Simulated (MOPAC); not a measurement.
# C2H6Cl2Sn (SMILES [CH3][Sn]([CH3])([Cl])[Cl]) at MNDO

Aim: the adiabatic ionisation energy of C2H6Cl2Sn at MNDO, from 2 runs. 

The results are computed with MOPAC 23.2.5.

2 further runs of the same task are left out: 2 set aside as unsound or not needed.

### 1 The molecule

C2H6Cl2Sn has 11 atoms, charge 0, and is taken as a singlet. SMILES: `[CH3][Sn]([CH3])([Cl])[Cl]`. All atoms were displaced at random from a relaxed shape. The run starts from this shape.

Bond lengths: C1–Sn2 2.124 Å, Sn2–C3 2.122 Å, Sn2–Cl4 2.336 Å, Sn2–Cl5 2.347 Å, C1–H6 1.082 Å, C1–H7 1.099 Å, C1–H8 1.078 Å, C3–H9 1.100 Å, C3–H10 1.084 Å, C3–H11 1.098 Å. Some angles: C1–Sn2–C3 122.3°, C1–Sn2–Cl4 106.8°, C1–Sn2–Cl5 106.9°, C3–Sn2–Cl4 107.4°, C3–Sn2–Cl5 106.8°, Cl4–Sn2–Cl5 105.6°, Sn2–C1–H6 108.9°, Sn2–C1–H7 107.3°, Sn2–C1–H8 109.7°, Sn2–C3–H9 108.6°.

### 2 A structure relaxation at MNDO

calc.mop

```
GNORM=0.01 DISP PRECISE CYCLES=300 BONDS MNDO THREADS=1 AUX(PRECISION=6)


C     -1.857326 1     0.330557 1     0.271244 1
Sn     0.154377 1     0.377175 1    -0.409656 1
C      1.640472 1    -0.931025 1     0.353558 1
Cl     0.088369 1     0.083907 1    -2.725936 1
Cl     0.936884 1     2.563679 1    -0.073339 1
H     -1.872295 1     0.536055 1     1.333402 1
H     -2.404473 1     1.113766 1    -0.272143 1
H     -2.283741 1    -0.640535 1     0.080315 1
H      2.590026 1    -0.722969 1    -0.161746 1
H      1.728463 1    -0.754891 1     1.419626 1
H      1.330109 1    -1.965359 1     0.154001 1
```

Launch:

```
mopac calc.mop
```

calc.out:

```text
MOPAC v23.2.5
MNDO CALCULATION RESULTS
[...]
 *  GNORM      - EXIT WHEN GRADIENT NORM DROPS BELOW 0.010
[...]
           Empirical Formula: C2 H6 Sn Cl2  =    11 atoms
      MOLECULAR POINT GROUP   :   C2v
[...]
 CYCLE:     1 TIME:   0.008 TIME LEFT:  2.00D  GRAD.:    54.738 HEAT: -66.44310
[...]
 CYCLE:    69 TIME:   0.008 TIME LEFT:  2.00D  GRAD.:     0.010 HEAT: -68.48641
[...]
     SCF FIELD WAS ACHIEVED
[...]
                              SUM =        -68.48641 KCAL/MOL = FINAL HEAT OF FORMATION
          TOTAL ENERGY            =      -1147.99042 EV
          ELECTRONIC ENERGY       =      -3153.50890 EV
          CORE-CORE REPULSION     =       2005.51848 EV
          COSMO AREA              =        154.87 SQUARE ANGSTROMS
          COSMO VOLUME            =        152.81 CUBIC ANGSTROMS
          GRADIENT NORM           =          0.00954          =       0.00288 PER ATOM
          IONIZATION POTENTIAL    =         11.380248 EV
          HOMO LUMO ENERGIES (EV) =        -11.380 -2.362
          NO. OF FILLED LEVELS    =         16
          MOLECULAR WEIGHT        =        219.6654         POINT GROUP:  C2v
[...]
                             CARTESIAN COORDINATES
   1    C       -1.805136225     0.316899777     0.274924241
   2   Sn        0.152959095     0.382127257    -0.408862488
   3    C        1.585236048    -0.914480047     0.348312280
   4   Cl        0.105601701     0.115871451    -2.700189341
   5   Cl        0.928625110     2.534898970    -0.113482639
   6    H       -1.795817046     0.509160605     1.360401420
   7    H       -2.409783761     1.079721183    -0.239819909
   8    H       -2.207146676    -0.688628936     0.068510834
   9    H        2.556324122    -0.728169631    -0.136189286
  10    H        1.663842207    -0.742044854     1.434314712
  11    H        1.253350071    -1.946566872     0.148416916
           Empirical Formula: C2 H6 Sn Cl2  =    11 atoms
[...]
              NET ATOMIC CHARGES AND DIPOLE CONTRIBUTIONS
  ATOM NO.   TYPE          CHARGE      No. of ELECS.   s-Pop       p-Pop
    1          C           0.007714        3.9923     1.24154     2.75075
    2         Sn           0.458790        3.5412     1.48383     2.05738
    3          C           0.007715        3.9923     1.24154     2.75075
    4         Cl          -0.314272        7.3143     1.98413     5.33015
    5         Cl          -0.314278        7.3143     1.98413     5.33015
    6          H           0.022460        0.9775     0.97754
    7          H           0.032170        0.9678     0.96783
    8          H           0.022535        0.9775     0.97747
    9          H           0.032174        0.9678     0.96783
   10          H           0.022503        0.9775     0.97750
   11          H           0.022489        0.9775     0.97751
 DIPOLE           X         Y         Z       TOTAL
 POINT-CHG.    -1.327    -3.437     3.637     5.177
 HYBRID         0.168     0.436    -0.461     0.656
 SUM           -1.159    -3.002     3.176     4.521
[...]
 * JOB ENDED NORMALLY *
[...]
```

It took 0.36 s on 1 thread of Arm Neoverse N1, shared host.

Steps, from the record of the run:

```tsv
step	energy from the first frame kept (eV)	largest force (eV/Å)
0	0.0000	1.3281
3	-0.0665	0.7810
6	-0.0786	0.4300
9	-0.0811	0.2198
12	-0.0842	0.1020
15	-0.0855	0.0576
18	-0.0870	0.0542
21	-0.0882	0.0304
24	-0.0885	0.0105
27	-0.0886	0.0090
30	-0.0886	0.0061
33	-0.0886	0.0049
36	-0.0886	0.0005
39	-0.0886	0.0008
42	-0.0886	0.0010
45	-0.0886	0.0009
48	-0.0886	0.0012
51	-0.0886	0.0007
54	-0.0886	0.0004
57	-0.0886	0.0012
60	-0.0886	0.0011
63	-0.0886	0.0004
66	-0.0886	0.0004
68	-0.0886	0.0002
```

After the run. Bond lengths: C1–Sn2 2.075 Å, Sn2–C3 2.075 Å, Sn2–Cl4 2.307 Å, Sn2–Cl5 2.307 Å, C1–H6 1.102 Å, C1–H7 1.101 Å, C1–H8 1.102 Å, C3–H9 1.101 Å, C3–H10 1.102 Å, C3–H11 1.102 Å. Some angles: C1–Sn2–C3 120.8°, C1–Sn2–Cl4 107.7°, C1–Sn2–Cl5 107.7°, C3–Sn2–Cl4 107.7°, C3–Sn2–Cl5 107.7°, Cl4–Sn2–Cl5 104.0°, Sn2–C1–H6 108.1°, Sn2–C1–H7 110.0°, Sn2–C1–H8 108.1°, Sn2–C3–H9 110.0°.

### 3 The doublet cation: a geometry optimisation at MNDO

mol.mop

```
MNDO DISP CHARGE=1 GNORM=0.05 CYCLES=300 DOUBLET AUX(PRECISION=6) T=10M THREADS=1
C2H6Cl2Sn, MNDO

C     -1.805136 1     0.316900 1     0.274924 1
Sn     0.152959 1     0.382127 1    -0.408862 1
C      1.585236 1    -0.914480 1     0.348312 1
Cl     0.105602 1     0.115871 1    -2.700189 1
Cl     0.928625 1     2.534899 1    -0.113483 1
H     -1.795817 1     0.509161 1     1.360401 1
H     -2.409784 1     1.079721 1    -0.239820 1
H     -2.207147 1    -0.688629 1     0.068511 1
H      2.556324 1    -0.728170 1    -0.136189 1
H      1.663842 1    -0.742045 1     1.434315 1
H      1.253350 1    -1.946567 1     0.148417 1
```

Launch:

```
mopac mol.mop
```

mol.out:

```text
MOPAC v23.2.5
MNDO CALCULATION RESULTS
[...]
 *  GNORM      - EXIT WHEN GRADIENT NORM DROPS BELOW 0.050
[...]
           Empirical Formula: C2 H6 Sn Cl2  =    11 atoms
      MOLECULAR POINT GROUP   :   C2v
[...]
 CYCLE:     1 TIME:   0.008 TIME LEFT: 10.00M  GRAD.:   119.924 HEAT:  187.3152
[...]
 CYCLE:    49 TIME:   0.008 TIME LEFT: 10.00M  GRAD.:     0.041 HEAT:  174.0154
[...]
     SCF FIELD WAS ACHIEVED
[...]
                              SUM =        174.01537 KCAL/MOL = FINAL HEAT OF FORMATION
          TOTAL ENERGY            =      -1137.47455 EV
          ELECTRONIC ENERGY       =      -3118.09798 EV
          CORE-CORE REPULSION     =       1980.62344 EV
          COSMO AREA              =        157.87 SQUARE ANGSTROMS
          COSMO VOLUME            =        156.79 CUBIC ANGSTROMS
          GRADIENT NORM           =          0.04115          =       0.01241 PER ATOM
          IONIZATION POTENTIAL    =         16.112213 EV
          ALPHA SOMO LUMO (EV)    =        -16.112 -8.257
          BETA  SOMO LUMO (EV)    =        -16.592 -9.329
          NO. OF ALPHA ELECTRONS  =         16
          NO. OF BETA  ELECTRONS  =         15
          MOLECULAR WEIGHT        =        219.6654         POINT GROUP:  C2v
[...]
              NET ATOMIC CHARGES AND DIPOLE CONTRIBUTIONS
  ATOM NO.   TYPE          CHARGE      No. of ELECS.   s-Pop       p-Pop
    1          C           0.159761        3.8402     1.28405     2.55618
    2         Sn           0.506590        3.4934     1.61280     1.88061
    3          C           0.154228        3.8458     1.28523     2.56054
    4         Cl          -0.162192        7.1622     1.98508     5.17711
    5         Cl          -0.162250        7.1623     1.98508     5.17717
    6          H           0.079898        0.9201     0.92010
    7          H           0.091273        0.9087     0.90873
    8          H           0.080022        0.9200     0.91998
    9          H           0.091877        0.9081     0.90812
   10          H           0.080458        0.9195     0.91954
   11          H           0.080333        0.9197     0.91967
 DIPOLE           X         Y         Z       TOTAL
 POINT-CHG.    -2.297    -5.779     6.146     8.743
 HYBRID         0.340     0.768    -0.828     1.180
 SUM           -1.956    -5.011     5.318     7.564
[...]
                    (S**2)  =    0.858166
[...]
 * JOB ENDED NORMALLY *
[...]
```

It took 0.3 s on 1 thread of Arm Neoverse N1, shared host.

Step by step:

```tsv
step	energy from the first frame kept (eV)	largest force (eV/Å)
0	0.0000	2.9605
2	-0.4488	1.3103
4	-0.5093	1.0491
6	-0.5368	0.6645
8	-0.5468	0.2615
10	-0.5505	0.1321
12	-0.5575	0.2453
14	-0.5632	0.0675
16	-0.5649	0.1021
18	-0.5665	0.0494
20	-0.5706	0.0943
22	-0.5723	0.0506
24	-0.5751	0.0790
26	-0.5762	0.0369
28	-0.5765	0.0210
30	-0.5766	0.0190
32	-0.5767	0.0058
34	-0.5767	0.0032
36	-0.5767	0.0051
38	-0.5767	0.0042
40	-0.5767	0.0040
42	-0.5767	0.0017
44	-0.5767	0.0066
46	-0.5767	0.0017
48	-0.5767	0.0012
```

After the run. Bond lengths: C1–Sn2 2.237 Å, Sn2–C3 2.243 Å, Sn2–Cl4 2.261 Å, Sn2–Cl5 2.261 Å, C1–H6 1.096 Å, C1–H7 1.101 Å, C1–H8 1.096 Å, C3–H9 1.101 Å, C3–H10 1.096 Å, C3–H11 1.096 Å. Some angles: C1–Sn2–C3 105.8°, C1–Sn2–Cl4 111.4°, C1–Sn2–Cl5 111.4°, C3–Sn2–Cl4 110.5°, C3–Sn2–Cl5 110.5°, Cl4–Sn2–Cl5 107.3°, Sn2–C1–H6 104.7°, Sn2–C1–H7 95.3°, Sn2–C1–H8 104.7°, Sn2–C3–H9 95.0°.

### 4 Summary of results

At MNDO:

| quantity | value |
| --- | --- |
| run 1, MNDO: total energy at the end | -42.18787 Eh |
| run 1, MNDO: dipole moment | 4.52 D |
| run 1, MNDO: HOMO energy | -11.38 eV |
| run 1, MNDO: LUMO energy | -2.36 eV |
| run 1, MNDO: HOMO–LUMO gap | 9.02 eV |
| run 1, MNDO: heat of formation | -68.5 kcal/mol |
| doublet cation: total energy at the end | -41.80142 Eh |
| doublet cation: HOMO energy (over α and β) | -16.11 eV |
| doublet cation: LUMO energy (over α and β) | -9.33 eV |
| doublet cation: heat of formation | 174.0 kcal/mol |
| doublet cation: ⟨S²⟩ | 0.858 |
| adiabatic ionisation energy (to the doublet cation, no zero-point term) | 10.516 eV |

What this shows: The adiabatic ionisation energy (to the doublet cation, no zero-point term) is 10.52 eV (1015 kJ/mol). The optimisation (run 1, MNDO) took 68 steps and changed the energy by -0.089 eV. ⟨S²⟩ (doublet cation) is 0.86 where a pure doublet has 0.75: the reference is spin-contaminated. The optimisation (doublet cation) took 48 steps and changed the energy by -0.577 eV.
